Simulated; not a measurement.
**Monolayer FeSe2 (1H type, a generated structure): what a tunnelling microscope would see**

The task: relax monolayer FeSe2 (1H type, a generated structure) and compute the vacuum tail of its states by energy, as an STM tip samples it.

Program: an electronic-structure code. Level of theory: DFT PBE+D3(BJ), scalar-relativistic, plane waves, PAW. These are calculated values, not measurements.

### 1 The structure to begin with

It takes space group P-6m2 (No. 187, hexagonal). The conventional cell has a = 3.268 Å, b = 3.268 Å, c = 23.068 Å, α = 90.00°, β = 90.00°, γ = 120.00°. Fe (site symmetry -6m2) has 6 Se at 2.43 Å as nearest neighbours. Se (site symmetry 3m) has 3 Fe at 2.43 Å as nearest neighbours.

As a file:

```cif
data_structure
_symmetry_space_group_name_H-M 'P 1'
_symmetry_Int_Tables_number 1
_cell_length_a 3.2684
_cell_length_b 3.2684
_cell_length_c 23.0685
_cell_angle_alpha 90.000
_cell_angle_beta 90.000
_cell_angle_gamma 120.000
_cell_volume 213.42
loop_
_atom_site_label
_atom_site_type_symbol
_atom_site_fract_x
_atom_site_fract_y
_atom_site_fract_z
_atom_site_occupancy
Fe1 Fe 0.00000 0.00000 0.50000 1
Se1 Se 0.33333 0.66667 0.56651 1
Se2 Se 0.33333 0.66667 0.43349 1
```

Free-standing sheet.

### 2 Relaxing the sheet and its cell in the plane

input.yaml

```yaml
crystal:
  lattice:
    - [3.26844992, 0.0, 0.0]
    - [-1.63422496, 2.83056066, 0.0]
    - [0.0, 0.0, 23.0684918656]
  atoms:
    - { symbol: Fe, position: [0.0, 0.0, 0.5], spin: 4.0 }
    - { symbol: Se, position: [0.33333333, 0.66666667, 0.5665082894] }
    - { symbol: Se, position: [0.33333333, 0.66666667, 0.4334917106] }
basis:
  ecutwfc: 420.0
  fft_grid_basis: typed
kpoints:
  mp_grid: { grid: [12, 12, 1] }
hamiltonian:
  xc: pbe
  dispersion: d3bj
scf:
  occupations: { method: gaussian, width: 0.05 }
output:
  forces: true
  eigenvalues: true
  populations: true
  stress: true
efield:
  axis: 3
  dipole_correction: true
  ramp_width: 0.04
magnetization:
  spin_polarized: true
relax:
  adjacent_minimum: "off"
  f_tol: 0.02
  max_steps: 60
  cell: { fix: [c, alpha, beta], stress_tol: 0.05 }
```

Launch:

```sh
$ dft run input.yaml --threads 1 --pin off --max-ram 2211MiB --backend cpu --events-out ev --progress --plain --runs-dir out
```

The log of the run:

```text
Warning: RAYON_NUM_THREADS=1 ignored (pool sized by the plan → 1); use --threads N
Engine: dft, x86_64-unknown-linux-gnu
Pseudopotentials: kind: paw
Pseudopotential: Fe, paw, valence charge 16, recommended cutoff 420 eV (normal), Fe.paw
Pseudopotential: Se, paw, valence charge 16, recommended cutoff 420 eV (normal), Se.paw
Functional definition: PBE
  parameter kappa = 0.804
  parameter beta = 0.06672455060314922
  exchange = pbe_x(kappa = kappa, mu = beta*pi^2/3)
  correlation = pbe_c(beta = beta)
Crystal: 3 atoms, lattice volume = 213.419 Å³
Basis set: ecut = 420 eV, 4205 PW (Γ), exchange–correlation on 48×48×320 points (8 copies of the dense FFT grid, shifted against one another)
Bands: 32, of which v1, the nominal top of the filled ones, is band 24 counted from 1 (23 counted from 0)
Symmetry: 6 space group operations
k-points: 19 of 144 (time reversal used)
Non-local potential: Fe, projectors of the file, l = 0: 3, l = 1: 2, l = 2: 3, l = 3: 1
Non-local potential: Se, projectors of the file, l = 0: 2, l = 1: 2, l = 2: 3, l = 3: 1
PAW form: soft (Blöchl's): semilocal exchange-correlation on the pseudo side does not see the compensation charge
PAW one-centre angular grid: Fe, 590 points (default); XC on 64 Gauss nodes
PAW one-centre angular grid: Se, 590 points (default); XC on 64 Gauss nodes
Initial density: superposition of atomic densities (neutral atoms: chi_scale 0, normalization atom)
Starting moments: Σ|m| = 4 μB on 1 of 3 sites
Initial wavefunctions: pseudopotential atomic-orbital guess
Functional: x = pbe(κ = 0.804, μ = 0.2195149727645171), c = pbe(β = 0.06672455060314922)
iter 1 solved again at ethr=1.51e-3 eV; its pass at ethr=3.10e-3 eV (dr2=7.23e-1 eV) is discarded
SCF iter   1: F=—  HF=-15418.976133 eV  |F-HF|=—  |Δ(HF+E_count)|=         —  Δρ=1.95e-2 (↑1.95e-2 ↓1.09e-2)  dr2=7.57e-1  dr2_m=2.99e-1  M=2.985 μB ∫|m|=3.564 μB  β_m=1.00  ethr=1.51e-3  p=0.000 e·Å  D=8.87e-14 V/Å  ΔV_dip=-0.00 eV  dr2_dipole=1.58e-10  V_vac-E_F(+/−)=5.92/5.92 eV  ⟨swp⟩=1.3  Hψ=7803  notcnv=0
Mixer restart at iter 1: flushing history
efield: sawtooth ramp at fractional position 0.9800 (placed from the atoms, in the widest stretch of the axis that holds none; the zero of the levels goes with the place), width 0.0400; the density the first Hamiltonian is built on has a dipole p = 0.000 e·Å; the dipole correction subtracts the counter field D = 8.87e-14 V/Å, which shifts the + side's vacuum level by -0.00 eV against the − side's; the planar-averaged density in the ramp window peaks in size at 1.7e-5 e/Å³
preconditioner: auto → LDOS  [metal: Δε(μ)=0.039 eV  Ē_g=10.316 eV  σ=0.050 eV  W_gap=0.42  n_scr=14 (ndim 8)  ℏωp=11.4 eV  f_vac=0.708  D(μ)=2.44/eV (n_scr^D=10)]
spin=Collinear: LDOS preconditioning applied to the charge; magnetization (m = ρ↑ − ρ↓) channel mixes plain (no charge-response kernel on spin).
SCF iter   2: F=—  HF=-15419.140223 eV  |F-HF|=—  |Δ(HF+E_count)|=   1.64e-1  Δρ=9.19e-3 (↑9.19e-3 ↓4.85e-3)  dr2=2.57e-1  dr2_m=2.77e-2  M=2.767 μB ∫|m|=3.458 μB  β_m=1.00  ethr=1.51e-3  p=0.000 e·Å  D=1.94e-6 V/Å  ΔV_dip=-0.00 eV  dr2_dipole=3.67e-11  V_vac-E_F(+/−)=5.50/5.50 eV  ⟨swp⟩=3.2  Hψ=2070  notcnv=0  defer=10  κ⁻¹=1.0e0(r=1)
SCF iter   3: F=—  HF=-15420.013447 eV  |F-HF|=—  |Δ(HF+E_count)|=         —  Δρ=2.78e-2 (↑2.78e-2 ↓1.65e-2)  dr2=2.47e-1  dr2_m=9.25e-1  M=2.000 μB ∫|m|=2.526 μB  β_m=1.00  ethr=5.35e-4  p=0.000 e·Å  D=5.28e-6 V/Å  ΔV_dip=-0.00 eV  dr2_dipole=2.52e-10  V_vac-E_F(+/−)=4.49/4.49 eV  ⟨swp⟩=2.8  Hψ=1865  notcnv=0  defer=107  κ⁻¹=1.0e0(r=1)
SCF iter   4: F=—  HF=-15420.064771 eV  |F-HF|=—  |Δ(HF+E_count)|=   5.13e-2  Δρ=3.38e-3 (↑3.38e-3 ↓3.04e-3)  dr2=1.49e-1  dr2_m=4.79e-3  M=1.967 μB ∫|m|=2.324 μB  β_m=1.00  ethr=1.04e-4  p=0.000 e·Å  D=9.53e-6 V/Å  ΔV_dip=-0.00 eV  dr2_dipole=3.24e-10  V_vac-E_F(+/−)=4.89/4.89 eV  ⟨swp⟩=3.3  Hψ=2746  notcnv=0  defer=115  κ⁻¹=1.0e0(r=1)
SCF iter   5: F=—  HF=-15420.052398 eV  |F-HF|=—  |Δ(HF+E_count)|=   1.24e-2  Δρ=1.64e-3 (↑1.64e-3 ↓1.41e-3)  dr2=1.52e-2  dr2_m=9.33e-4  M=1.985 μB ∫|m|=2.296 μB  β_m=1.00  ethr=1.04e-4  p=0.000 e·Å  D=7.21e-6 V/Å  ΔV_dip=-0.00 eV  dr2_dipole=1.40e-10  V_vac-E_F(+/−)=4.79/4.79 eV  ⟨swp⟩=3.0  Hψ=2060  notcnv=0  defer=123  κ⁻¹=1.6e-1(r=2)
SCF iter   6: F=—  HF=-15420.051372 eV  |F-HF|=—  |Δ(HF+E_count)|=   1.03e-3  Δρ=7.03e-4 (↑6.27e-4 ↓7.03e-4)  dr2=1.80e-3  dr2_m=4.49e-5  M=1.990 μB ∫|m|=2.293 μB  β_m=1.00  ethr=3.17e-5  p=0.000 e·Å  D=4.42e-6 V/Å  ΔV_dip=-0.00 eV  dr2_dipole=3.93e-11  V_vac-E_F(+/−)=4.77/4.77 eV  ⟨swp⟩=2.0  Hψ=1790  notcnv=0  defer=123  κ⁻¹=3.7e-3(r=3)
SCF iter   7: F=—  HF=-15420.050774 eV  |F-HF|=—  |Δ(HF+E_count)|=   5.98e-4  Δρ=3.16e-4 (↑3.16e-4 ↓2.43e-4)  dr2=2.32e-4  dr2_m=1.31e-5  M=1.986 μB ∫|m|=2.298 μB  β_m=1.00  ethr=3.74e-6  p=0.000 e·Å  D=2.08e-6 V/Å  ΔV_dip=-0.00 eV  dr2_dipole=1.13e-11  V_vac-E_F(+/−)=4.77/4.77 eV  ⟨swp⟩=2.3  Hψ=1812  notcnv=0  defer=123  κ⁻¹=1.1e-3(r=4)
SCF iter   8: F=—  HF=-15420.050737 eV  |F-HF|=—  |Δ(HF+E_count)|=   3.70e-5  Δρ=1.45e-4 (↑1.11e-4 ↓1.45e-4)  dr2=1.03e-4  dr2_m=3.88e-6  M=1.984 μB ∫|m|=2.301 μB  β_m=1.00  ethr=4.83e-7  p=0.000 e·Å  D=8.20e-7 V/Å  ΔV_dip=-0.00 eV  dr2_dipole=1.38e-12  V_vac-E_F(+/−)=4.77/4.77 eV  ⟨swp⟩=2.2  Hψ=1590  notcnv=0  defer=123  κ⁻¹=3.2e-5(r=5)
SCF iter   9: F=—  HF=-15420.050755 eV  |F-HF|=—  |Δ(HF+E_count)|=   1.74e-5  Δρ=1.05e-4 (↑7.37e-5 ↓1.05e-4)  dr2=6.01e-5  dr2_m=1.84e-6  M=1.983 μB ∫|m|=2.301 μB  β_m=1.00  ethr=2.15e-7  p=0.000 e·Å  D=5.29e-7 V/Å  ΔV_dip=-0.00 eV  dr2_dipole=6.12e-13  V_vac-E_F(+/−)=4.77/4.77 eV  ⟨swp⟩=1.2  Hψ=1230  notcnv=0  defer=123  κ⁻¹=9.3e-6(r=6)
SCF iter  10: F=—  HF=-15420.050761 eV  |F-HF|=—  |Δ(HF+E_count)|=   6.65e-6  Δρ=1.76e-5 (↑1.61e-5 ↓1.76e-5)  dr2=2.02e-6  dr2_m=3.03e-8  M=1.983 μB ∫|m|=2.300 μB  β_m=1.00  ethr=1.25e-7  p=0.000 e·Å  D=3.75e-8 V/Å  ΔV_dip=-0.00 eV  dr2_dipole=5.33e-15  V_vac-E_F(+/−)=4.76/4.76 eV  ⟨swp⟩=2.0  Hψ=1590  notcnv=0  defer=123  κ⁻¹=2.2e-7(r=7)
SCF iter  11: F=—  HF=-15420.050766 eV  |F-HF|=—  |Δ(HF+E_count)|=   4.64e-6  Δρ=1.25e-5 (↑8.92e-6 ↓1.25e-5)  dr2=6.69e-7  dr2_m=3.33e-8  M=1.983 μB ∫|m|=2.300 μB  β_m=1.00  ethr=4.22e-9  p=-0.000 e·Å  D=-1.94e-8 V/Å  ΔV_dip=0.00 eV  dr2_dipole=5.83e-14  V_vac-E_F(+/−)=4.76/4.76 eV  ⟨swp⟩=2.7  Hψ=2264  notcnv=0  defer=123  κ⁻¹=2.0e-7(r=8)
SCF iter  12: F=—  HF=-15420.050771 eV  |F-HF|=—  |Δ(HF+E_count)|=   5.32e-6  Δρ=4.62e-6 (↑3.49e-6 ↓4.62e-6)  dr2=5.02e-8  dr2_m=4.33e-9  M=1.983 μB ∫|m|=2.300 μB  β_m=1.00  ethr=1.39e-9  p=0.000 e·Å  D=1.50e-8 V/Å  ΔV_dip=-0.00 eV  dr2_dipole=3.42e-15  V_vac-E_F(+/−)=4.76/4.76 eV  ⟨swp⟩=2.9  Hψ=2263  notcnv=0  defer=123  κ⁻¹=6.3e-7(r=8)
SCF iter  13: F=—  HF=-15420.050772 eV  |F-HF|=—  |Δ(HF+E_count)|=   3.19e-7  Δρ=1.91e-6 (↑1.61e-6 ↓1.91e-6)  dr2=1.27e-8  dr2_m=3.18e-10  M=1.983 μB ∫|m|=2.300 μB  β_m=1.00  ethr=1.05e-10  p=0.000 e·Å  D=7.25e-10 V/Å  ΔV_dip=-0.00 eV  dr2_dipole=1.53e-15  V_vac-E_F(+/−)=4.76/4.76 eV  ⟨swp⟩=2.4  Hψ=2079  notcnv=0  defer=123  κ⁻¹=6.6e-7(r=8)
iter 14 did not close the SCF: its close was put off until two iterations running show no level that it waits for move by more than its bar (scf_convergence_deferred on its scf_iter line)
SCF iter  14: F=-15420.050772 eV  HF=-15420.050772 eV  |F-HF|=3.36e-8  |Δ(HF+E_count)|=   1.27e-7  Δρ=1.30e-6 (↑6.32e-7 ↓1.30e-6)  dr2=4.74e-9  dr2_m=4.48e-10  M=1.983 μB ∫|m|=2.300 μB  β_m=1.00  ethr=2.65e-11  p=-0.000 e·Å  D=-6.44e-10 V/Å  ΔV_dip=0.00 eV  dr2_dipole=2.88e-17  V_vac-E_F(+/−)=4.76/4.76 eV  ⟨swp⟩=10.6  Hψ=6266  notcnv=0  κ⁻¹=2.1e-6(r=8)
iter 15 did not close the SCF: its close was put off until two iterations running show no level that it waits for move by more than its bar (scf_convergence_deferred on its scf_iter line)
SCF iter  15: F=-15420.050772 eV  HF=-15420.050772 eV  |F-HF|=2.67e-8  |Δ(HF+E_count)|=   9.49e-9  Δρ=7.05e-7 (↑3.72e-7 ↓7.05e-7)  dr2=9.31e-10  dr2_m=1.49e-10  M=1.983 μB ∫|m|=2.300 μB  β_m=1.00  ethr=9.88e-12  p=-0.000 e·Å  D=-1.53e-9 V/Å  ΔV_dip=0.00 eV  dr2_dipole=1.14e-18  V_vac-E_F(+/−)=4.76/4.76 eV  ⟨swp⟩=3.3  Hψ=3461  notcnv=0  κ⁻¹=7.1e-7(r=8)
SCF iter  16: F=-15420.050772 eV  HF=-15420.050772 eV  |F-HF|=7.25e-9  |Δ(HF+E_count)|=   2.01e-8  Δρ=3.61e-7 (↑1.77e-7 ↓3.61e-7)  dr2=1.47e-10  dr2_m=3.52e-11  M=1.983 μB ∫|m|=2.300 μB  ethr=1.94e-12  p=-0.000 e·Å  D=-7.02e-10 V/Å  ΔV_dip=0.00 eV  dr2_dipole=2.00e-17  V_vac-E_F(+/−)=4.76/4.76 eV  ⟨swp⟩=4.2  Hψ=4018  notcnv=0
SCF 1 converged in 16 iterations: F = -15420.050772 eV  dr2 = 1.47e-10
relax step   1: F+E_penalty+E_count = -15420.05077171 eV  Δ(F+E_penalty+E_count) = +0.000e0 eV  max|allowed force component| = 1.852e-1 eV/Å  Δτ_max = 0.0000 Å  P = -0.580 GPa  Ω = 213.419 Å³  fix = [c, alpha, beta]  reactions: c -0.428 GPa  (16 SCF iters, dr2 threshold 1.00e-7 eV, accepted)
[... 22 lines left out ...]
relax step   2: F+E_penalty+E_count = -15420.06122997 eV  Δ(F+E_penalty+E_count) = -1.046e-2 eV  max|allowed force component| = 5.518e-2 eV/Å  Δτ_max = 0.0005 Å  P = -0.148 GPa  Ω = 209.365 Å³  energy of the carried Pulay correction = +1.805e-4 eV  fix = [c, alpha, beta]  reactions: c -0.132 GPa  (12 SCF iters, dr2 threshold 3.00e-7 eV, accepted)
[... 21 lines left out ...]
relax step   3: F+E_penalty+E_count = -15420.06186491 eV  Δ(F+E_penalty+E_count) = -6.349e-4 eV  max|allowed force component| = 8.012e-3 eV/Å  Δτ_max = 0.0026 Å  P = +0.011 GPa  Ω = 208.358 Å³  energy of the carried Pulay correction = +2.259e-4 eV  fix = [c, alpha, beta]  reactions: c +0.017 GPa  (11 SCF iters, dr2 threshold 1.90e-7 eV, accepted)
[... 22 lines left out ...]
relax step   4: F+E_penalty+E_count = -15420.06164052 eV  Δ(F+E_penalty+E_count) = +2.244e-4 eV  max|allowed force component| = 8.051e-3 eV/Å  Δτ_max = 0.0000 Å  P = +0.012 GPa  Ω = 208.358 Å³  fix = [c, alpha, beta]  reactions: c +0.017 GPa  stress off target by 8.88e-3 GPa on what of the cell is left free  SCF on the basis re-selected at this cell (its energy is not comparable with the rows above)  (12 SCF iters)
basis re-selected at this cell: Δ(F+E_penalty+E_count) = +2.244e-4 eV, ΔP = +0.000 GPa vs the last step (what re-selecting the basis moved, of the pressure what is left beyond the Pulay correction that the steps carried, after the strain that the cell walked since its last selection, with what the two solves' SCF thresholds leave and, on support functions, any second-order correction that the steps lacked; it is no measure of the basis error at this ecutwfc). This SCF's stress stands 8.88e-3 GPa from its target on what of the cell is left free (relax.cell.stress_tol is 5.00e-2 GPa) and its largest allowed force component is 8.05e-3 eV/Å (relax.f_tol is 2.00e-2 eV/Å): within both
SCF converged after 12 iterations
Stability not checked: this state was not tested for a lower state beside it, because the mixer in use, unlike msr1, does not test its closes by its own steps (another_mixer; see scf.mixing.algorithm and scf.lower_state_search)
an eigenvalue changed by more than its tolerance at an iteration that met the thresholds in force, so the SCF went on 2 times, its first undamped step at iteration 11: the last check found none over its tolerance
Magnetization: 1.9788 μB (24.9894 up, 23.0106 down)
Absolute magnetization: 2.2397 μB (∫|ρ↑−ρ↓|, with the PAW one-centre terms)
Spin contamination: 0.1063 ħ² per cell (⟨S²⟩ above its minimum at these occupations)
Per-site moments (μB) at R_I (Å): [(1.980095122265154, 0.9954663752680878), (-0.03162955310320293, 0.9954663771682523), (-0.0316295530152889, 0.9954663752680878)]
Free energy (F): -15420.061641 eV
Harris-Foulkes:  -15420.061641 eV  (|F-HF|=2.18e-11)
Internal energy: -15420.059848 eV  (E = F + TS)
E sigma→0 (E₀):  -15420.060744 eV
Entropy (-TS):   -0.001793 eV (-0.598 meV/atom)
Fermi energy:    -0.274046 eV
Dipole field:    D = 0.000000 V/Å  (p = 0.000000 e·Å, saw-weighted, corrected)
Work function:   Φ+ = 4.7084 eV   Φ− = 4.7084 eV
Levels:          The Fermi level and band energies are counted from a zero that moves with the ramp; work functions are not
--- Per-component energies (eV) ---
  E_band       = -1580.118048
  E_kinetic    = 587.431919
  E_local      = -63669.092135  (includes V_loc(G=0)·N_el)
  E_nonlocal   = -970.222750
  E_hartree    = 31341.243750
  E_xc         = -326.003412
  E_vxc        = -347.791859  (∫ρ·V_xc dr)
  E_paw        = -5190.022057  (= ΣΔE_a)
  E_vpaw       = 137.069494  (= ΣTr[D̂ρ^β])
  E_aug_tail   = -0.000347  (compensation charges beyond the density's cutoff)
  E_efield     = 0.000000  (sawtooth field / dipole correction)
  E_vefield    = 0.000000  (∫n·V_field dr)
  E_ewald      = 22807.411849
  E_disp       = -0.806665  (pairwise vdW)
  E_smearing   = -0.001793  (= −TS)
  E_closure    = -0.000000  (closes the sum)
  Σ components = -15420.061641   (vs F -15420.061641, Δ=0.00e0)
--- Forces (eV/Å), atoms counted from 1 ---
  atom   1  Fe     0.00000000    -0.00000000     0.00000004
  atom   2  Se     0.00000000     0.00000000     0.00805090
  atom   3  Se     0.00000000     0.00000000    -0.00805095
  max |Σ_I F_I| component: 9.45e-9 eV/Å
--- Stress (GPa, compression-positive) ---
        0.008877       0.000000       0.000000
       -0.000000       0.008877       0.000000
        0.000000       0.000000       0.017094
  P = ⅓ Tr σ = 0.0116 GPa (0.116 kbar)
--- Band table (eV; the first three rows and the last of 38) ---
  k-point 0 ↑: bands = ["-88.8857", "-54.9540", "-54.9540", "-54.9226", "-48.5517", "-48.5517", "-48.5512", "-48.5512", "-48.5125", "-48.5125", "-48.5118", "-48.5118", "-48.5024", "-48.4969", "-15.6877", "-14.4824", "-6.5777", "-3.7886", "-3.7886", "-3.1670", "-3.1670", "-2.6238", "-2.6233", "1.2730", "1.2730", "1.4517", "1.4517", "3.5762", "4.0574", "4.6108", "5.4467", "5.6523"]
[... 3 lines left out ...]
--- Relaxed structure (3 steps of the walk, 3 accepted, 1 SCFs on fresh bases) ---
  F+E_penalty+E_count = -15420.06164052 eV   max|allowed force component| = 8.051e-3 eV/Å   (the final SCF, on the basis selected at the relaxed cell)
  cell:  # Å, volume = 208.3581 Å³
    - [3.2294628069631717, -2.885625963762415e-18, 6.593238582036778e-127]
    - [-1.6147314034815858, 2.796796831407107, 1.2618953365202705e-128]
    - [4.653461866223471e-126, 2.7895193564041958e-126, 23.0684918656]
  atoms:
    - { symbol: Fe, position: [3.7007434429898756e-17, 3.289549685743081e-17, 0.4999999998951558] }
    - { symbol: Se, position: [0.3333333333333334, 0.6666666666666667, 0.5664149434500813] }
    - { symbol: Se, position: [0.3333333333333334, 0.6666666666666667, 0.433585056654763] }
--- Löwdin populations: 3 sites ---
  site symbol       q [e]    m [muB]
     0     Fe     15.4493     1.9813
     1     Se     16.1484     0.0069
     2     Se     16.1484     0.0069
  spilling = 0.005289 (of n_electrons = 48.000000)
```

Run time: 1.7 min. Hardware: 1 thread of Intel Xeon Platinum 8488C (Sapphire Rapids), shared host; peak memory 0.64 GiB.

Relaxation path:

| step | E - E(step 1) (eV/cell) | largest force component (eV/Å) |
| --- | --- | --- |
| 1 | 0.0000 | 0.1852 |
| 2 | -0.0105 | 0.0552 |
| 3 | -0.0111 | 0.0080 |
| 4 | -0.0109 | 0.0081 |

Step 1 is the start. Step 4 repeats the geometry before it on a plane-wave basis chosen anew for that cell, so its energy need not be comparable with the rows above.

|  | before | after | change |
| --- | --- | --- | --- |
| a (Å) | 3.268 | 3.229 | -1.2 % |
| b (Å) | 3.268 | 3.229 | -1.2 % |
| γ (°) | 120.00 | 120.00 | -0.0 % |
| thickness between outer atoms (Å) | 3.068 | 3.064 | -0.1 % |

The cell repeats along c, and a dipole correction in the vacuum removes the field between the copies.

Read from this run: work function 4.71 eV.

### 3 The cell for the images

Clean surface before relaxation. Its planes from the bottom up:

| plane | atoms per cell | height over the lowest (Å) |
| --- | --- | --- |
| 1 | Se | 0.00 |
| 2 | Fe | 1.53 |
| 3 | Se | 3.06 |

(Continued in part 2 of 3.)
